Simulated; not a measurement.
**HfB2: what a guessed cell relaxes into**

The task: take a trial cell of HfB2 to zero force and stress.

Program: an electronic-structure code. Level of theory: DFT PBE, scalar-relativistic, plane waves, PAW. These are calculated values, not measurements.

## (1) The structure to begin with

The structure is cubic, space group Fm-3m (No. 225). The conventional cell has a = 5.008 Å, b = 5.008 Å, c = 5.008 Å, α = 90.00°, β = 90.00°, γ = 90.00°. Hf (site symmetry m-3m) is surrounded by 8 B at 2.17 Å. B (site symmetry -43m) is surrounded by 4 Hf at 2.17 Å.

Structure file:

```cif
data_structure
_symmetry_space_group_name_H-M 'P 1'
_symmetry_Int_Tables_number 1
_cell_length_a 3.5409
_cell_length_b 3.5409
_cell_length_c 3.5409
_cell_angle_alpha 60.000
_cell_angle_beta 60.000
_cell_angle_gamma 60.000
_cell_volume 31.39
loop_
_atom_site_label
_atom_site_type_symbol
_atom_site_fract_x
_atom_site_fract_y
_atom_site_fract_z
_atom_site_occupancy
Hf1 Hf 0.00000 0.00000 0.00000 1
B1 B 0.25000 0.25000 0.25000 1
B2 B 0.75000 0.75000 0.75000 1
```

Recipe of the guess: species swapped into a database cell of YH2 (Fm-3m, No. 225), with Hf on the Y sites and B on the H sites. Its size is a rough estimate.

## (2) The guess as it stands, on a coarse mesh

Contents of input.yaml:

```yaml
crystal:
  lattice:
    - [0.0, 2.5037925, 2.5037925]
    - [2.5037925, 0.0, 2.5037925]
    - [2.5037925, 2.5037925, 0.0]
  atoms:
    - { symbol: Hf, position: [0.0, 0.0, 0.0] }
    - { symbol: B, position: [0.25, 0.25, 0.25] }
    - { symbol: B, position: [0.75, 0.75, 0.75] }
basis:
  ecutwfc: 420
kpoints:
  mp_grid: { grid: [6, 6, 6] }
hamiltonian:
  xc: pbe
scf:
  occupations: { method: gaussian, width: 0.1 }
  lower_state_search: "off"
output:
  forces: true
  stress: true
  eigenvalues: true
```

Command:

```bash
$ dft run input.yaml --threads 1 --pin off --max-ram 2048MiB --backend cpu --events-out ev --progress --plain --runs-dir out
```

The log of the run, shortened:

```text
[...]
SCF converged after 6 iterations
Free energy (F): -16029.860191 eV
[...]
E sigma→0 (E₀):  -16029.857175 eV
Entropy (-TS):   -0.006032 eV (-2.011 meV/atom)
Fermi energy:    18.438743 eV
[...]
--- Forces (eV/Å), atoms counted from 1 ---
  atom   1  Hf    -0.00000000     0.00000000    -0.00000000
  atom   2  B      0.00000000    -0.00000000    -0.00000000
  atom   3  B      0.00000000     0.00000000    -0.00000000
[...]
--- Stress (GPa, compression-positive) ---
       49.964895      -0.000000       0.000000
        0.000000      49.964895       0.000000
       -0.000000      -0.000000      49.964895
  P = ⅓ Tr σ = 49.9649 GPa (499.649 kbar)
--- Band table (eV; the first three rows and the last of 16) ---
  k-point 0: bands = ["-42.3750", "-11.2216", "-11.2216", "-11.2216", "6.5886", "7.5254", "7.6211", "7.6211", "7.6211", "7.6797", "7.6797", "7.6797", "13.7552", "13.7552", "13.7552", "18.9271", "20.7524", "20.7524", "23.0379", "23.0379"]
[...]
```

It took 0.92 s on 1 thread of Arm Neoverse V1, shared host; peak memory 0.28 GiB.

Read-out: pressure 50.0 GPa, largest force 0.00 eV/Å, gap on this mesh none (metal). A cheap, loose relaxation comes first.

## (3) A loose first relaxation

Changes to input.yaml since step 2:

```diff
@@ -22 +22,6 @@
   eigenvalues: true
+relax:
+  adjacent_minimum: "off"
+  f_tol: 0.04
+  max_steps: 70
+  cell: { stress_tol: 0.4 }
```

Command:

```bash
$ dft run input.yaml --threads 1 --pin off --max-ram 2048MiB --backend cpu --events-out ev --progress --plain --runs-dir out
```

The log of the run:

```text
Warning: RAYON_NUM_THREADS=1 ignored (pool sized by the plan → 1); use --threads N
Engine: dft, aarch64-unknown-linux-gnu
Pseudopotentials: kind: paw
Pseudopotential: Hf, paw, valence charge 26, recommended cutoff 420 eV (normal), Hf.paw
Pseudopotential: B, paw, valence charge 3, recommended cutoff 420 eV (normal), B.paw
Functional definition: PBE
  parameter kappa = 0.804
  parameter beta = 0.06672455060314922
  exchange = pbe_x(kappa = kappa, mu = beta*pi^2/3)
  correlation = pbe_c(beta = beta)
Crystal: 3 atoms, lattice volume = 31.392 Å³
Basis set: ecut = 420 eV, 609 PW (Γ), exchange–correlation on 48×48×48 points (8 copies of the dense FFT grid, shifted against one another)
Bands: 20, of which v1, the nominal top of the filled ones, is band 16 counted from 1 (15 counted from 0)
Symmetry: 48 space group operations
Space group: Fm-3m (ITA 225), of the structure as read, at distance tolerance 3.2e-5 Å
k-points: 16 of 216
Non-local potential: Hf, projectors of the file, l = 0: 3, l = 1: 2, l = 2: 2, l = 3: 3
Non-local potential: B, projectors of the file, l = 0: 2, l = 1: 2, l = 2: 1
PAW form: soft (Blöchl's): semilocal exchange-correlation on the pseudo side does not see the compensation charge
PAW one-centre angular grid: Hf, 590 points (default); XC on 64 Gauss nodes
PAW one-centre angular grid: B, 110 points (default); XC on 64 Gauss nodes
Initial density: superposition of atomic densities (neutral atoms: chi_scale 0, normalization atom), corrected by the library's trained network
Initial wavefunctions: pseudopotential atomic-orbital guess
Functional: x = pbe(κ = 0.804, μ = 0.2195149727645171), c = pbe(β = 0.06672455060314922)
SCF iter   1: F=—  HF=-16029.862082 eV  |F-HF|=—  |Δ(HF+E_count)|=         —  Δρ=5.30e-3  dr2=6.81e-3  ethr=1.77e-3  ⟨swp⟩=4.6  Hψ=1262  notcnv=0
preconditioner: auto → none  [insulator: Δε(μ)=0.574 eV  Ē_g=15.657 eV  σ=0.100 eV  W_gap=0.63  n_scr=14 (ndim 8)  ℏωp=36.3 eV  f_vac=0.001  D(μ)=1.21/eV (n_scr^D=14)  ε∞_Penn≈6.4]
SCF iter   2: F=—  HF=-16029.860202 eV  |F-HF|=—  |Δ(HF+E_count)|=   1.88e-3  Δρ=2.39e-3  dr2=6.74e-4  ethr=2.13e-5  ⟨swp⟩=2.1  Hψ=714  notcnv=0
SCF iter   3: F=—  HF=-16029.860066 eV  |F-HF|=—  |Δ(HF+E_count)|=   1.36e-4  Δρ=1.20e-3  dr2=1.70e-4  ethr=2.11e-6  ⟨swp⟩=2.0  Hψ=571  notcnv=0
SCF iter   4: F=—  HF=-16029.860147 eV  |F-HF|=—  |Δ(HF+E_count)|=   8.09e-5  Δρ=4.73e-4  dr2=2.75e-5  ethr=5.32e-7  ⟨swp⟩=2.9  Hψ=597  notcnv=0
SCF iter   5: F=—  HF=-16029.860189 eV  |F-HF|=—  |Δ(HF+E_count)|=   4.22e-5  Δρ=8.62e-5  dr2=9.61e-7  ethr=8.61e-8  ⟨swp⟩=2.0  Hψ=531  notcnv=0
SCF iter   6: F=-16029.860191 eV  HF=-16029.860191 eV  |F-HF|=1.90e-8  |Δ(HF+E_count)|=   1.36e-6  Δρ=9.26e-6  dr2=1.11e-8  ethr=3.13e-10  ⟨swp⟩=4.1  Hψ=1528  notcnv=0
SCF 1 converged in 6 iterations: F = -16029.860191 eV  dr2 = 1.11e-8
relax step   1: F+E_penalty+E_count = -16029.86019073 eV  Δ(F+E_penalty+E_count) = +0.000e0 eV  max|allowed force component| = 6.476e-17 eV/Å  Δτ_max = 0.0000 Å  P = +49.965 GPa  Ω = 31.392 Å³  (6 SCF iters, dr2 threshold 1.00e-7 eV, accepted)
Crystal: 3 atoms, lattice volume = 36.211 Å³
Basis set: ecut = 420 eV, 725 PW (Γ), exchange–correlation on 48×48×48 points (8 copies of the dense FFT grid, shifted against one another)
Initial density: handed on by an earlier stage of this run
Initial wavefunctions: those handed on with the density
iter 1 solved again at ethr=1.53e-4 eV; its pass at ethr=3.10e-3 eV (dr2=4.88e-2 eV) is discarded
SCF iter   1: F=—  HF=-16030.792012 eV  |F-HF|=—  |Δ(HF+E_count)|=         —  Δρ=1.08e-2  dr2=5.01e-2  ethr=1.53e-4  ⟨swp⟩=1.6  Hψ=2082  notcnv=0
preconditioner: auto → LDOS  [metal: Δε(μ)=0.061 eV  Ē_g=15.586 eV  σ=0.100 eV  W_gap=0.33  n_scr=14 (ndim 8)  ℏωp=33.8 eV  f_vac=0.018  D(μ)=1.57/eV (n_scr^D=14)  β→1.0]
SCF iter   2: F=—  HF=-16030.784533 eV  |F-HF|=—  |Δ(HF+E_count)|=   7.48e-3  Δρ=4.99e-3  dr2=6.17e-3  ethr=1.53e-4  ⟨swp⟩=2.1  Hψ=641  notcnv=0
preconditioner: auto → Kerker (q_TF=auto, 2.673 Å⁻¹)  [metal: Δε(μ)=0.078 eV  Ē_g=15.276 eV  σ=0.100 eV  W_gap=0.39  n_scr=14 (ndim 8)  ℏωp=33.8 eV  f_vac=0.006  D(μ)=1.79/eV (n_scr^D=14)  β→0.5]
SCF iter   3: F=—  HF=-16030.781830 eV  |F-HF|=—  |Δ(HF+E_count)|=   2.70e-3  Δρ=2.07e-3  dr2=1.96e-3  ethr=1.93e-5  ⟨swp⟩=2.0  Hψ=582  notcnv=0
SCF iter   4: F=—  HF=-16030.780525 eV  |F-HF|=—  |Δ(HF+E_count)|=   1.31e-3  Δρ=9.39e-4  dr2=3.98e-4  ethr=6.14e-6  ⟨swp⟩=2.2  Hψ=586  notcnv=0
SCF iter   5: F=—  HF=-16030.780402 eV  |F-HF|=—  |Δ(HF+E_count)|=   1.23e-4  Δρ=2.78e-4  dr2=3.29e-5  ethr=1.25e-6  ⟨swp⟩=2.0  Hψ=507  notcnv=0
SCF iter   6: F=—  HF=-16030.780407 eV  |F-HF|=—  |Δ(HF+E_count)|=   5.16e-6  Δρ=5.53e-5  dr2=1.23e-6  ethr=1.03e-7  ⟨swp⟩=2.0  Hψ=520  notcnv=0
SCF iter   7: F=-16030.780408 eV  HF=-16030.780408 eV  |F-HF|=3.88e-8  |Δ(HF+E_count)|=   5.64e-7  Δρ=1.00e-5  dr2=3.62e-8  ethr=9.37e-10  ⟨swp⟩=6.9  Hψ=1718  notcnv=0
SCF 2 converged in 7 iterations: F = -16030.780408 eV  dr2 = 3.62e-8
relax step   2: F+E_penalty+E_count = -16030.78040756 eV  Δ(F+E_penalty+E_count) = -9.202e-1 eV  max|allowed force component| = 3.269e-16 eV/Å  Δτ_max = 0.0000 Å  P = +15.441 GPa  Ω = 36.211 Å³  energy of the carried Pulay correction = -5.496e-3 eV  (7 SCF iters, dr2 threshold 3.00e-7 eV, accepted)
Crystal: 3 atoms, lattice volume = 38.874 Å³
Basis set: ecut = 420 eV, 749 PW (Γ), exchange–correlation on 48×48×48 points (8 copies of the dense FFT grid, shifted against one another)
iter 1 solved again at ethr=1.81e-5 eV; its pass at ethr=3.10e-3 eV (dr2=5.79e-3 eV) is discarded
SCF iter   1: F=—  HF=-16030.938528 eV  |F-HF|=—  |Δ(HF+E_count)|=         —  Δρ=4.15e-3  dr2=6.13e-3  ethr=1.81e-5  ⟨swp⟩=2.1  Hψ=2154  notcnv=0
preconditioner: auto → LDOS  [metal: Δε(μ)=0.078 eV  Ē_g=15.345 eV  σ=0.100 eV  W_gap=0.37  n_scr=14 (ndim 8)  ℏωp=32.6 eV  f_vac=0.015  D(μ)=1.83/eV (n_scr^D=14)  β→1.0]
SCF iter   2: F=—  HF=-16030.937709 eV  |F-HF|=—  |Δ(HF+E_count)|=   8.19e-4  Δρ=1.76e-3  dr2=8.99e-4  ethr=1.81e-5  ⟨swp⟩=2.0  Hψ=575  notcnv=0
SCF iter   3: F=—  HF=-16030.937941 eV  |F-HF|=—  |Δ(HF+E_count)|=   2.32e-4  Δρ=1.26e-3  dr2=5.02e-4  ethr=2.81e-6  ⟨swp⟩=3.0  Hψ=687  notcnv=0
SCF iter   4: F=—  HF=-16030.937311 eV  |F-HF|=—  |Δ(HF+E_count)|=   6.30e-4  Δρ=2.12e-4  dr2=9.79e-6  ethr=1.57e-6  ⟨swp⟩=3.3  Hψ=707  notcnv=0
SCF iter   5: F=—  HF=-16030.937300 eV  |F-HF|=—  |Δ(HF+E_count)|=   1.08e-5  Δρ=3.86e-5  dr2=3.74e-7  ethr=3.06e-8  ⟨swp⟩=2.0  Hψ=574  notcnv=0
SCF iter   6: F=-16030.937300 eV  HF=-16030.937300 eV  |F-HF|=8.22e-10  |Δ(HF+E_count)|=   7.12e-7  Δρ=3.15e-6  dr2=4.17e-9  ethr=9.37e-10  ⟨swp⟩=7.1  Hψ=1634  notcnv=0
SCF 3 converged in 6 iterations: F = -16030.937300 eV  dr2 = 4.17e-9
relax step   3: F+E_penalty+E_count = -16030.93730049 eV  Δ(F+E_penalty+E_count) = -1.569e-1 eV  max|allowed force component| = 2.128e-16 eV/Å  Δτ_max = 0.0000 Å  P = +4.268 GPa  Ω = 38.874 Å³  energy of the carried Pulay correction = -8.212e-3 eV  (6 SCF iters, dr2 threshold 3.00e-7 eV, accepted)
Crystal: 3 atoms, lattice volume = 40.315 Å³
iter 1 solved again at ethr=6.28e-6 eV; its pass at ethr=3.10e-3 eV (dr2=2.01e-3 eV) is discarded
SCF iter   1: F=—  HF=-16030.951508 eV  |F-HF|=—  |Δ(HF+E_count)|=         —  Δρ=2.10e-3  dr2=2.01e-3  ethr=6.28e-6  ⟨swp⟩=2.1  Hψ=2107  notcnv=0
preconditioner: auto → LDOS  [insulator: Δε(μ)=0.143 eV  Ē_g=15.267 eV  σ=0.100 eV  W_gap=0.61  n_scr=14 (ndim 8)  ℏωp=32.0 eV  f_vac=0.013  D(μ)=1.17/eV (n_scr^D=8)  ε∞_Penn≈5.4  β→1.0]
SCF iter   2: F=—  HF=-16030.951047 eV  |F-HF|=—  |Δ(HF+E_count)|=   4.61e-4  Δρ=7.52e-4  dr2=1.71e-4  ethr=6.28e-6  ⟨swp⟩=2.0  Hψ=575  notcnv=0
SCF iter   3: F=—  HF=-16030.951100 eV  |F-HF|=—  |Δ(HF+E_count)|=   5.26e-5  Δρ=5.64e-4  dr2=1.00e-4  ethr=5.35e-7  ⟨swp⟩=3.1  Hψ=678  notcnv=0
SCF iter   4: F=—  HF=-16030.950991 eV  |F-HF|=—  |Δ(HF+E_count)|=   1.09e-4  Δρ=5.78e-5  dr2=1.40e-6  ethr=3.13e-7  ⟨swp⟩=3.4  Hψ=694  notcnv=0
SCF iter   5: F=-16030.950988 eV  HF=-16030.950988 eV  |F-HF|=7.03e-8  |Δ(HF+E_count)|=   3.20e-6  Δρ=1.15e-5  dr2=4.73e-8  ethr=9.37e-10  ⟨swp⟩=6.9  Hψ=1733  notcnv=0
SCF 4 converged in 5 iterations: F = -16030.950988 eV  dr2 = 4.73e-8
relax step   4: F+E_penalty+E_count = -16030.95098795 eV  Δ(F+E_penalty+E_count) = -1.369e-2 eV  max|allowed force component| = 2.776e-16 eV/Å  Δτ_max = 0.0000 Å  P = -0.829 GPa  Ω = 40.315 Å³  energy of the carried Pulay correction = -9.599e-3 eV  (5 SCF iters, dr2 threshold 3.00e-7 eV, accepted)
Crystal: 3 atoms, lattice volume = 40.074 Å³
iter 1 solved again at ethr=1.86e-7 eV; its pass at ethr=3.10e-3 eV (dr2=5.96e-5 eV) is discarded
SCF iter   1: F=—  HF=-16030.951888 eV  |F-HF|=—  |Δ(HF+E_count)|=         —  Δρ=3.47e-4  dr2=5.67e-5  ethr=1.86e-7  ⟨swp⟩=2.3  Hψ=1870  notcnv=0
preconditioner: auto → LDOS  [insulator: Δε(μ)=0.144 eV  Ē_g=15.245 eV  σ=0.100 eV  W_gap=0.61  n_scr=14 (ndim 8)  ℏωp=32.1 eV  f_vac=0.010  D(μ)=1.19/eV (n_scr^D=14)  ε∞_Penn≈5.4  β→1.0]
SCF iter   2: F=—  HF=-16030.951854 eV  |F-HF|=—  |Δ(HF+E_count)|=   3.46e-5  Δρ=1.21e-4  dr2=4.32e-6  ethr=1.77e-7  ⟨swp⟩=2.0  Hψ=575  notcnv=0
SCF iter   3: F=—  HF=-16030.951856 eV  |F-HF|=—  |Δ(HF+E_count)|=   2.09e-6  Δρ=9.11e-5  dr2=2.58e-6  ethr=1.35e-8  ⟨swp⟩=3.1  Hψ=681  notcnv=0
SCF iter   4: F=—  HF=-16030.951853 eV  |F-HF|=—  |Δ(HF+E_count)|=   2.76e-6  Δρ=9.79e-6  dr2=3.90e-8  ethr=9.37e-10  ⟨swp⟩=4.3  Hψ=1901  notcnv=0
SCF iter   5: F=-16030.951853 eV  HF=-16030.951853 eV  |F-HF|=2.72e-9  |Δ(HF+E_count)|=   9.54e-8  Δρ=2.03e-6  dr2=1.55e-9  ethr=1.22e-10  ⟨swp⟩=4.0  Hψ=1125  notcnv=0
SCF 5 converged in 5 iterations: F = -16030.951853 eV  dr2 = 1.55e-9
relax step   5: F+E_penalty+E_count = -16030.95185273 eV  Δ(F+E_penalty+E_count) = -8.648e-4 eV  max|allowed force component| = 2.745e-16 eV/Å  Δτ_max = 0.0000 Å  P = -0.011 GPa  Ω = 40.074 Å³  energy of the carried Pulay correction = -9.371e-3 eV  (5 SCF iters, dr2 threshold 3.00e-7 eV, accepted)
Basis set: ecut = 420 eV, 749 PW (Γ), exchange–correlation on 54×54×54 points (8 copies of the dense FFT grid, shifted against one another)
Initial wavefunctions: pseudopotential atomic-orbital guess (no wavefunctions were taken with the density)
iter 1 solved again at ethr=1.06e-7 eV; its pass at ethr=3.10e-3 eV (dr2=3.39e-5 eV) is discarded
SCF iter   1: F=—  HF=-16030.969693 eV  |F-HF|=—  |Δ(HF+E_count)|=         —  Δρ=5.72e-4  dr2=1.88e-5  ethr=1.06e-7  ⟨swp⟩=3.1  Hψ=2085  notcnv=0
preconditioner: auto → none  [insulator: Δε(μ)=0.144 eV  Ē_g=15.245 eV  σ=0.100 eV  W_gap=0.61  n_scr=14 (ndim 8)  ℏωp=32.1 eV  f_vac=0.010  D(μ)=1.19/eV (n_scr^D=14)  ε∞_Penn≈5.4]
SCF iter   2: F=—  HF=-16030.969756 eV  |F-HF|=—  |Δ(HF+E_count)|=   6.32e-5  Δρ=3.13e-4  dr2=6.96e-6  ethr=5.87e-8  ⟨swp⟩=2.1  Hψ=559  notcnv=0
SCF iter   3: F=—  HF=-16030.969775 eV  |F-HF|=—  |Δ(HF+E_count)|=   1.89e-5  Δρ=1.33e-4  dr2=1.10e-6  ethr=2.18e-8  ⟨swp⟩=2.0  Hψ=575  notcnv=0
SCF iter   4: F=—  HF=-16030.969775 eV  |F-HF|=—  |Δ(HF+E_count)|=   1.24e-7  Δρ=3.06e-5  dr2=5.15e-8  ethr=3.44e-9  ⟨swp⟩=2.0  Hψ=530  notcnv=0
iter 5 did not close the SCF: its close was put off for the readings that it lacked (scf_convergence_deferred on its scf_iter line)
SCF iter   5: F=-16030.969775 eV  HF=-16030.969775 eV  |F-HF|=3.02e-9  |Δ(HF+E_count)|=   3.33e-7  Δρ=3.30e-6  dr2=9.85e-10  ethr=1.61e-10  ⟨swp⟩=3.0  Hψ=575  notcnv=0
SCF iter   6: F=-16030.969775 eV  HF=-16030.969775 eV  |F-HF|=3.64e-12  |Δ(HF+E_count)|=   3.27e-9  Δρ=1.27e-7  dr2=3.55e-12  ethr=3.08e-12  ⟨swp⟩=2.8  Hψ=1282  notcnv=0
SCF 6 converged in 6 iterations: F = -16030.969775 eV  dr2 = 3.55e-12
relax step   6: F+E_penalty+E_count = -16030.96977518 eV  Δ(F+E_penalty+E_count) = -1.792e-2 eV  max|allowed force component| = 2.498e-16 eV/Å  Δτ_max = 0.0000 Å  P = +0.398 GPa  Ω = 40.074 Å³  stress off target by 3.98e-1 GPa  SCF on the basis re-selected at this cell (its energy is not comparable with the rows above)  (6 SCF iters)
basis re-selected at this cell: Δ(F+E_penalty+E_count) = -1.792e-2 eV, ΔP = +0.410 GPa vs the last step (what re-selecting the basis moved, of the pressure what is left beyond the Pulay correction that the steps carried, after the strain that the cell walked since its last selection, with what the two solves' SCF thresholds leave and, on support functions, any second-order correction that the steps lacked; it is no measure of the basis error at this ecutwfc). The dense FFT grid was sized anew with the basis: this SCF ran on 27×27×27 points, the steps before it on 24×24×24, so part of this shift can come from that change (see relax.cell in the input reference). This SCF's stress stands 3.98e-1 GPa from its target on what of the cell is left free (relax.cell.stress_tol is 4.00e-1 GPa) and its largest allowed force component is 2.50e-16 eV/Å (relax.f_tol is 4.00e-2 eV/Å): within both
SCF converged after 6 iterations
Free energy (F): -16030.969775 eV
Harris-Foulkes:  -16030.969775 eV  (|F-HF|=3.64e-12)
Internal energy: -16030.963817 eV  (E = F + TS)
E sigma→0 (E₀):  -16030.966796 eV
Entropy (-TS):   -0.005958 eV (-1.986 meV/atom)
Fermi energy:    13.686662 eV
--- Per-component energies (eV) ---
  E_band       = -60.465686
  E_kinetic    = 511.886003
  E_local      = -6175.794675  (includes V_loc(G=0)·N_el)
  E_nonlocal   = -1216.971985
  E_hartree    = 2872.873378
  E_xc         = -361.906622
  E_vxc        = -339.334898  (∫ρ·V_xc dr)
  E_paw        = -7086.126479  (= ΣΔE_a)
  E_vpaw       = 1414.003229  (= ΣTr[D̂ρ^β])
  E_aug_tail   = -0.000006  (compensation charges beyond the density's cutoff)
  E_ewald      = -4574.923432
  E_smearing   = -0.005958  (= −TS)
  E_closure    = 0.000000  (closes the sum)
  Σ components = -16030.969775   (vs F -16030.969775, Δ=0.00e0)
--- Forces (eV/Å), atoms counted from 1 ---
  atom   1  Hf    -0.00000000    -0.00000000    -0.00000000
  atom   2  B      0.00000000     0.00000000     0.00000000
  atom   3  B     -0.00000000     0.00000000    -0.00000000
  max |Σ_I F_I| component: 5.55e-17 eV/Å
--- Stress (GPa, compression-positive) ---
        0.398369      -0.000000      -0.000000
       -0.000000       0.398369      -0.000000
       -0.000000      -0.000000       0.398369
  P = ⅓ Tr σ = 0.3984 GPa (3.984 kbar)
--- Band table (eV; the first three rows and the last of 16) ---
  k-point 0: bands = ["-47.5204", "-16.2351", "-16.2351", "-16.2351", "2.4475", "2.4786", "2.4786", "2.4786", "2.5107", "2.5107", "2.5107", "3.3555", "10.3614", "10.3614", "10.3614", "13.0766", "16.0964", "16.0964", "17.9013", "17.9013"]
  k-point 1: bands = ["-47.5192", "-16.2773", "-16.2418", "-16.2418", "2.4536", "2.4769", "2.4813", "2.4813", "2.5054", "2.5054", "2.5109", "3.8207", "9.4194", "10.6379", "10.6379", "14.3260", "15.1752", "15.1752", "17.3860", "18.8459"]
  k-point 2: bands = ["-47.5169", "-16.3604", "-16.2552", "-16.2552", "2.4608", "2.4830", "2.4841", "2.4841", "2.4983", "2.4983", "2.5112", "4.9796", "8.2734", "11.1466", "11.1466", "14.7291", "14.7291", "15.5042", "15.6463", "18.2403"]
  k-point 15: bands = ["-47.5142", "-16.3713", "-16.3243", "-16.3013", "2.4808", "2.4865", "2.4871", "2.4895", "2.4917", "2.4932", "2.4934", "7.7831", "7.8144", "9.1026", "10.9308", "13.1582", "14.4247", "15.1020", "17.2616", "18.4096"]
--- Relaxed structure (5 steps of the walk, 5 accepted, 1 SCFs on fresh bases) ---
  F+E_penalty+E_count = -16030.96977518 eV   max|allowed force component| = 2.498e-16 eV/Å   (the final SCF, on the basis selected at the relaxed cell)
  cell:  # Å, volume = 40.0736 Å³
    - [1.5286116986049804e-33, 2.716081009215171, 2.7160810092151713]
    - [2.716081009215171, 2.547685927711492e-33, 2.7160810092151713]
    - [2.716081009215171, 2.716081009215171, 1.1209818472370299e-33]
  atoms:
    - { symbol: Hf, position: [6.480170255725599e-34, -5.3517356999694495e-34, -1.3601129121375434e-34] }
    - { symbol: B, position: [0.24999999999999997, 0.24999999999999997, 0.25] }
    - { symbol: B, position: [0.7499999999999999, 0.7499999999999999, 0.7499999999999999] }
```

Wall time 6.2 s (1 thread of Arm Neoverse V1, shared host); peak memory 0.3 GiB.

Step by step:

| step | energy from step 1 (eV/cell) | largest force component (eV/Å) | pressure (GPa) | volume (Å³) |
| --- | --- | --- | --- | --- |
| 1 | 0.0000 | 0.0000 | 49.96 | 31.39 |
| 2 | -0.9202 | 0.0000 | 15.44 | 36.21 |
| 3 | -1.0771 | 0.0000 | 4.27 | 38.87 |
| 4 | -1.0908 | 0.0000 | -0.83 | 40.32 |
| 5 | -1.0917 | 0.0000 | -0.01 | 40.07 |
| 6 | -1.1096 | 0.0000 | 0.40 | 40.07 |

Step 1 is the start. Step 6 repeats the geometry before it on a plane-wave basis chosen anew for that cell, so its energy need not be comparable with the rows above.

Lengths and angles in the start's conventional setting:

|  | before | after | change |
| --- | --- | --- | --- |
| a (Å) | 5.008 | 5.432 | +8.5 % |
| b (Å) | 5.008 | 5.432 | +8.5 % |
| c (Å) | 5.008 | 5.432 | +8.5 % |
| volume (Å³/atom) | 10.46 | 13.36 | +27.7 % |
| shortest distance (Å) | 2.168 | 2.352 | +8.5 % |
| space group (0.01 Å) | Fm-3m | Fm-3m | same |

The run keeps the 48 symmetry operations of the start, so it could not have lowered the symmetry.

(Part 1 of 2 ends here.)
